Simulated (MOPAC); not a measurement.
# PM6-D3H4 run of SiNH2OF2 (SMILES N[Si]([O])(F)F)

What is the vertical ionisation energy of SiNH2OF2 at PM6-D3H4? 

The results are computed with MOPAC 23.2.5.

8 further runs of the same task are left out: 1 that didn't finish, 7 set aside as unsound or not needed.

### 1 Starting point

SiNH2OF2: 7 atoms, total charge 0, spin state doublet. As SMILES, `N[Si]([O])(F)F`. Geometry: optimised at PM6-D3H4. This is one conformer, not always the lowest.

Bond lengths: N1–Si2 1.854 Å, Si2–O3 1.321 Å, Si2–F4 1.569 Å, Si2–F5 1.569 Å, N1–H6 1.022 Å, N1–H7 1.022 Å. Angles: N1–Si2–O3 103.0°, N1–Si2–F4 107.3°, N1–Si2–F5 107.3°, O3–Si2–F4 113.2°, O3–Si2–F5 113.2°, F4–Si2–F5 112.2°, Si2–N1–H6 121.7°, Si2–N1–H7 121.7°, H6–N1–H7 116.0°.

### 2 The harmonic vibrations at PM6-D3H4

input.mop reads:

```
PM6-D3H4 UHF FORCE DOUBLET THERMO(200,600,200) AUX(PRECISION=6) THREADS=1
frequencies of F2H2NOSi

N     -0.406038 1     0.694324 1     0.739931 1
Si     0.298237 1    -0.489395 1    -0.500367 1
O     -0.380480 1    -0.207692 1    -1.597567 1
F      0.031185 1    -1.939485 1     0.035472 1
F      1.830541 1    -0.176800 1    -0.625033 1
H     -1.253282 1     0.476866 1     1.267775 1
H     -0.055573 1     1.649888 1     0.828264 1
```

On the command line:

```bash
$ mopac input.mop
```

input.out, shortened:

```text
MOPAC v23.2.5
PM6-D3H4 CALCULATION RESULTS
[...]
           Empirical Formula: H2 N O Si F2  =     7 atoms
      MOLECULAR POINT GROUP   :   Cs
[...]
 DIPOLE           X         Y         Z       TOTAL
 POINT-CHG.    -7.099     0.181    -0.000     7.101
 HYBRID        -0.705    -1.389     0.000     1.558
 SUM           -7.803    -1.209     0.000     7.897
          GRADIENT NORM =   0.00534
[...]
          ZERO POINT ENERGY      18.050 KCAL/MOL
[...]
 FREQUENCY           161.15         N 1 -- H 6         +48.3% (211.3%)      0.7%
[...]
 FREQUENCY           185.49         N 1 -- Si2         +34.7% (262.6%)      0.0%
[...]
 FREQUENCY           832.78         Si2 -- F 4         +27.1% ( 72.8%)     84.9%
[...]
 FREQUENCY          1555.74         N 1 -- H 6         +47.7% ( 59.0%)      3.4%
[...]
 FREQUENCY          2699.08         N 1 -- H 6         +49.6% ( 72.8%)     98.0%
[...]
 FREQUENCY          2787.53         N 1 -- H 6         +49.9% ( 68.6%)     98.5%
[...]
   TEMP. (K)   PARTITION FUNCTION   H.O.F.    ENTHALPY  HEAT CAPACITY ENTROPY
                                   KCAL/MOL   CAL/MOLE    CAL/K/MOL  CAL/K/MOL
 298.00  VIB.     0.1560D+02                  2400.0792    15.8567    13.5137
         ROT.     0.1008D+06                   888.2803     2.9808    25.8742
         INT.     0.1572D+07                  3288.3595    18.8375    39.3880
         TRA.     0.9394D+27                  1480.4672     4.9680    39.6587
         TOT.                     -228.113    4768.8266    23.8055    79.0467
 200.00  VIB.     0.4169D+01                  1037.7563    11.6642     8.0259
         ROT.     0.5540D+05                   596.1613     2.9808    24.6856
[...]
           FORCE CONSTANT IN CARTESIAN COORDINATES (Millidynes/A)
    ATOM   CHEMICAL       X               Y               Z
   NUMBER   SYMBOL  FORCE CONSTANT  FORCE CONSTANT  FORCE CONSTANT
      1       N        6.189044        1.382812        5.892196
      2      Si        4.998100        3.490759        6.308477
      3       O        0.628989        1.008645        0.669760
      4       F        0.591197        1.178177        2.512321
      5       F        0.591401        1.178358        2.511936
      6       H        1.676669        0.160809        3.293335
      7       H        1.676336        0.160783        3.293694
[...]
 * JOB ENDED NORMALLY *
[...]
```

It took 0.14 s on 1 thread of Intel Xeon 6975P-C (Granite Rapids), shared host.

### 3 The singlet cation: the energy at PM6-D3H4

calc.mop reads:

```
PM6-D3H4 1SCF CHARGE=1 DISP AUX(PRECISION=6) T=10M THREADS=1
PM6-D3H4 energy

N     -0.406038 1     0.694324 1     0.739931 1
Si     0.298237 1    -0.489395 1    -0.500367 1
O     -0.380480 1    -0.207692 1    -1.597567 1
F      0.031185 1    -1.939485 1     0.035472 1
F      1.830541 1    -0.176800 1    -0.625033 1
H     -1.253282 1     0.476866 1     1.267775 1
H     -0.055573 1     1.649888 1     0.828264 1
```

On the command line:

```bash
$ mopac calc.mop
```

calc.out, shortened:

```text
MOPAC v23.2.5
PM6-D3H4 CALCULATION RESULTS
[...]
           Empirical Formula: H2 N O Si F2  =     7 atoms
      MOLECULAR POINT GROUP   :   Cs
[...]
     SCF FIELD WAS ACHIEVED
[...]
                              SUM =         81.82335 KCAL/MOL = FINAL HEAT OF FORMATION
          TOTAL ENERGY            =      -1504.18551 EV
          ELECTRONIC ENERGY       =      -3622.79911 EV
          CORE-CORE REPULSION     =       2118.61360 EV
          COSMO AREA              =        102.80 SQUARE ANGSTROMS
          COSMO VOLUME            =         89.12 CUBIC ANGSTROMS
          IONIZATION POTENTIAL    =         18.316421 EV
          HOMO LUMO ENERGIES (EV) =        -18.316-12.513
          NO. OF FILLED LEVELS    =         15
          MOLECULAR WEIGHT        =         98.1042         POINT GROUP:  Cs
[...]
                             CARTESIAN COORDINATES
   1    N       -0.406038000     0.694324000     0.739931000
   2   Si        0.298237000    -0.489395000    -0.500367000
   3    O       -0.380480000    -0.207692000    -1.597567000
   4    F        0.031185000    -1.939485000     0.035472000
   5    F        1.830541000    -0.176800000    -0.625033000
   6    H       -1.253282000     0.476866000     1.267775000
   7    H       -0.055573000     1.649888000     0.828264000
           Empirical Formula: H2 N O Si F2  =     7 atoms
      MOLECULAR POINT GROUP   :   Cs
[...]
              NET ATOMIC CHARGES AND DIPOLE CONTRIBUTIONS
  ATOM NO.   TYPE          CHARGE      No. of ELECS.   s-Pop       p-Pop       d-Pop
    1          N           0.304210        4.6958     1.52455     3.17123
    2         Si           0.635668        3.3643     0.71326     0.95230     1.69876
    3          O          -0.058463        6.0585     1.68442     4.37405
    4          F          -0.225705        7.2257     1.93237     5.29333
    5          F          -0.225748        7.2257     1.93237     5.29337
    6          H           0.285019        0.7150     0.71498
    7          H           0.285018        0.7150     0.71498
 DIPOLE           X         Y         Z       TOTAL
 POINT-CHG.    -4.887     7.008     5.388    10.100
 HYBRID         0.434    -0.029     1.106     1.188
 SUM           -4.453     6.979     6.494    10.521
[...]
 * JOB ENDED NORMALLY *
[...]
```

It took 0.04 s on 1 thread of Intel Xeon 6975P-C (Granite Rapids), shared host.

### 4 Outcome

Level: PM6-D3H4.

```
                                          quantity            value
                run 2, PM6-D3H4: heat of formation  -228.1 kcal/mol
       run 2, PM6-D3H4: lowest harmonic wavenumber         161 cm⁻¹
      run 2, PM6-D3H4: highest harmonic wavenumber        2788 cm⁻¹
                run 2, PM6-D3H4: zero-point energy      75.5 kJ/mol
                      singlet cation: total energy     -55.27780 Eh
                       singlet cation: HOMO energy        -18.32 eV
                       singlet cation: LUMO energy        -12.51 eV
                     singlet cation: HOMO–LUMO gap          5.80 eV
                 singlet cation: dispersion energy     -1.76 kJ/mol
                 singlet cation: heat of formation    81.8 kcal/mol
vertical ionisation energy (to the singlet cation)        13.440 eV
```

**Reading.** Removing an electron at fixed nuclei costs 13.44 eV (310 kcal/mol). Only the singlet of the ionised species was computed; a triplet could lie lower. All 15 modes (run 2, PM6-D3H4) are real, so the shape is a minimum at this level.
